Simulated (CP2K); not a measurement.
**KF (SMILES [F][K]): SVWN5/def2-TZVPP**

What is the energy change on altering one bond length of KF at SVWN5/def2-TZVPP? 

The calculation is run with CP2K 2026.2.

7 further runs of the same task are left out: 7 that didn't finish.

## (1) The molecule

KF: 2 atoms, total charge 0, spin state singlet. SMILES: `[F][K]`. Geometry: relaxed at PBE0-D4/def2-TZVP.

Bond lengths: F1–K2 2.188 Å.

## (2) The energy at SVWN5/def2-TZVPP

The input, qs.inp:

```
&GLOBAL
  PROJECT qs
  RUN_TYPE ENERGY
  PRINT_LEVEL MEDIUM
&END

&FORCE_EVAL
  METHOD Quickstep
  &DFT
    BASIS_SET_FILE_NAME ./def2_tzvpp.basis
    POTENTIAL_FILE_NAME POTENTIAL
    # Quickstep
    &QS
      METHOD GAPW
      EPS_DEFAULT 1.0E-10
    &END
    # real-space grids
    &MGRID
      CUTOFF 280
      REL_CUTOFF 50
      NGRIDS 4
    &END
    &POISSON
      PERIODIC NONE
      POISSON_SOLVER MULTIPOLE
    &END
    &SCF
      SCF_GUESS ATOMIC
      EPS_SCF 1.0E-06
      MAX_SCF 40
      &OT
        MINIMIZER CG
        PRECONDITIONER FULL_SINGLE_INVERSE
        LINESEARCH 3PNT
      &END
      &OUTER_SCF
        EPS_SCF 1.0E-06
        MAX_SCF 10
      &END
    &END
    &XC
      &XC_FUNCTIONAL
        &LDA_X
        &END
        &LDA_C_VWN
        &END
      &END
    &END
    # extra output
    &PRINT
      &MOMENTS
        PERIODIC F
        REFERENCE COM
        MAX_MOMENT 1
      &END
      &MO_CUBES
        NLUMO 1
        NHOMO -1
        WRITE_CUBE F
      &END
      &LOWDIN ON
      &END
      &HIRSHFELD OFF
      &END
    &END
  &END
  &SUBSYS
    &CELL
      ABC 11.3 10.1 10.3
      PERIODIC NONE
    &END
    &COORD
      UNIT bohr
      F      1.7878699    -0.6848367     0.8889272
      K     -1.7321230     0.5710752    -0.8811793
    &END
    &TOPOLOGY
      &CENTER_COORDINATES
      &END
    &END
    &KIND F
      BASIS_SET def2-TZVPP
      POTENTIAL ALL
      LEBEDEV_GRID 194
      RADIAL_GRID 100
    &END
    &KIND K
      BASIS_SET def2-TZVPP
      POTENTIAL ALL
      LEBEDEV_GRID 194
      RADIAL_GRID 100
    &END
  &END
&END
```

On the command line:

```
$ OMP_NUM_THREADS=1 cp2k.psmp -i qs.inp > qs.out 2>&1
```

Output:

```text
CP2K| version string:                                       CP2K version 2026.2
[...]
 GLOBAL| Method name                                                        CP2K
[...]
 GLOBAL| Run type                                                         ENERGY
[...]
 DFT| Spin restricted Kohn-Sham (RKS) calculation                            RKS
 DFT| Multiplicity                                                             1
[...]
 DFT| Charge                                                                   0
[...]
 FUNCTIONAL| LDA_X:
[...]
 FUNCTIONAL| LDA_C_VWN:
[...]
 QS| Method:                                                                GAPW
[...]
 QS| Density cutoff [a.u.]:                                                140.0
[...]
 QS| Relative density cutoff [a.u.]:                                        25.0
[...]
                             - Atoms:                                          2
[...]
                             - Spherical basis functions:                     64
[...]
 Number of electrons:                                                         28
[...]
     1 OT CG       0.64E-01    0.6     0.96724179      -683.8109727727 -6.84E+02
[...]
    10 OT CG       0.36E-03    0.6     0.00000087      -697.4961184551 -1.14E-13
  *** SCF run converged in    10 steps ***
[...]
  Overlap energy of the core charge distribution:               0.00000000000000
  Self energy of the core charge distribution:               -359.15393926072323
  Core Hamiltonian energy:                                   -360.15228723887799
  Hartree energy:                                              59.09046500174027
  Exchange-correlation energy:                                 -9.27989908465089
[...]
                     Mulliken Population Analysis
 #  Atom  Element  Kind  Atomic population                           Net charge
       1     F        1          9.700301                             -0.700301
       2     K        2         18.299699                              0.700301
 # Total charge                             28.000000                 -0.000000
[...]
  Dipole moment [Debye]
    X= -0.7015714E+01 Y=  0.2511563E+01 Z= -0.3537616E+01  Total=      8.2488126
[...]
 HOMO - LUMO gap [eV] :    3.412708
 ENERGY| Total FORCE_EVAL ( QS ) energy [hartree]           -697.496118455094916
[...]
```

It took 5.3 min on 1 thread of Arm Neoverse V1, shared host; peak memory 0.62 GiB.

## (3) The distorted shape

The input, calc.inp:

```
&GLOBAL
  PROJECT calc
  RUN_TYPE ENERGY
  PRINT_LEVEL MEDIUM
&END GLOBAL

&FORCE_EVAL
  METHOD QUICKSTEP
  &DFT
    BASIS_SET_FILE_NAME ./def2_tzvpp.basis
    POTENTIAL_FILE_NAME POTENTIAL
    &QS
      METHOD GAPW
      EPS_DEFAULT 1.0E-10
    &END QS
    &MGRID
      CUTOFF 280
      REL_CUTOFF 50
      NGRIDS 4
    &END MGRID
    &POISSON
      PERIODIC NONE
      POISSON_SOLVER MULTIPOLE
    &END POISSON
    &SCF
      SCF_GUESS ATOMIC
      EPS_SCF 1.0E-06
      MAX_SCF 50
      &OT
        MINIMIZER DIIS
        PRECONDITIONER FULL_ALL
      &END OT
      &OUTER_SCF
        EPS_SCF 1.0E-06
        MAX_SCF 10
      &END OUTER_SCF
    &END SCF
    &XC
      &XC_FUNCTIONAL
        &LDA_X
        &END LDA_X
        &LDA_C_VWN
        &END LDA_C_VWN
      &END XC_FUNCTIONAL
    &END XC
    &PRINT
      &MOMENTS
        PERIODIC F
        REFERENCE COM
        MAX_MOMENT 1
      &END MOMENTS
      &MO_CUBES
        NLUMO 5
        NHOMO -1
        WRITE_CUBE F
      &END MO_CUBES
      &LOWDIN ON
      &END LOWDIN
      &HIRSHFELD OFF
      &END HIRSHFELD
    &END PRINT
  &END DFT
  &SUBSYS
    &CELL
      ABC 12.8 10.6 11.1
      PERIODIC NONE
    &END CELL
    &COORD
      F      2.436278    -0.894086     1.219769
      K     -0.916600     0.302200    -0.466300
    &END COORD
    &TOPOLOGY
      &CENTER_COORDINATES
      &END CENTER_COORDINATES
    &END TOPOLOGY
    &KIND F
      BASIS_SET def2-TZVPP
      POTENTIAL ALL
      LEBEDEV_GRID 194
      RADIAL_GRID 100
    &END KIND
    &KIND K
      BASIS_SET def2-TZVPP
      POTENTIAL ALL
      LEBEDEV_GRID 194
      RADIAL_GRID 100
    &END KIND
  &END SUBSYS
&END FORCE_EVAL
```

On the command line:

```
$ OMP_NUM_THREADS=1 cp2k.psmp -i calc.inp > calc.out 2>&1
```

Output:

```text
CP2K| version string:                                       CP2K version 2026.2
[...]
 GLOBAL| Method name                                                        CP2K
[...]
 GLOBAL| Run type                                                         ENERGY
[...]
 DFT| Spin restricted Kohn-Sham (RKS) calculation                            RKS
 DFT| Multiplicity                                                             1
[...]
 DFT| Charge                                                                   0
[...]
 FUNCTIONAL| LDA_X:
[...]
 FUNCTIONAL| LDA_C_VWN:
[...]
 QS| Method:                                                                GAPW
[...]
 QS| Density cutoff [a.u.]:                                                140.0
[...]
 QS| Relative density cutoff [a.u.]:                                        25.0
[...]
                             - Atoms:                                          2
[...]
                             - Spherical basis functions:                     64
[...]
 Number of electrons:                                                         28
[...]
     1 OT DIIS     0.15E+00    0.8     0.39764897      -683.9861304705 -6.84E+02
[...]
    22 OT DIIS     0.15E+00    0.8     0.00000050      -697.4060302394 -6.67E-10
  *** SCF run converged in    22 steps ***
[...]
  Overlap energy of the core charge distribution:               0.00000000000000
  Self energy of the core charge distribution:               -359.15393926072323
  Core Hamiltonian energy:                                   -360.30959956594251
  Hartree energy:                                              59.24057613787041
  Exchange-correlation energy:                                 -9.19910743446553
[...]
                     Mulliken Population Analysis
 #  Atom  Element  Kind  Atomic population                           Net charge
       1     F        1          9.708077                             -0.708077
       2     K        2         18.291923                              0.708077
 # Total charge                             28.000000                  0.000000
[...]
  Dipole moment [Debye]
    X= -0.1245380E+02 Y=  0.4478445E+01 Z= -0.6296505E+01  Total=     14.6560449
[...]
 WARNING : did not converge in ot_eigensolver
 number of iterations          299  exceeded maximum
 current gradient / target gradient   1.5844177784714129E-004  /    1.0000000000000001E-005
[...]
 HOMO - LUMO gap [eV] :    0.236428
 ENERGY| Total FORCE_EVAL ( QS ) energy [hartree]           -697.406030239382858
[...]
```

Wall time 61 s (1 thread of Arm Neoverse V1, shared host); peak memory 0.74 GiB.

## (4) Outcome

Level: SVWN5/def2-TZVPP.

```
                                                         quantity          value
                                        first shape: total energy  -697.49612 Eh
                                       first shape: dipole moment         8.25 D
                                         first shape: HOMO energy       -4.79 eV
                                         first shape: LUMO energy       -1.37 eV
                                       first shape: HOMO–LUMO gap        3.41 eV
                                    distorted shape: total energy  -697.40603 Eh
                                   distorted shape: dipole moment        14.66 D
                                     distorted shape: HOMO energy       -2.92 eV
                                     distorted shape: LUMO energy       -2.68 eV
                                   distorted shape: HOMO–LUMO gap        0.24 eV
energy change with the F1–K2 bond stretched from 2.188 to 3.939 Å       2.451 eV
```

With the F1–K2 bond stretched from 2.188 to 3.939 Å the energy rises by 2.45 eV (57 kcal/mol). The first shape isn't relaxed at this level, so the change isn't measured from a minimum.
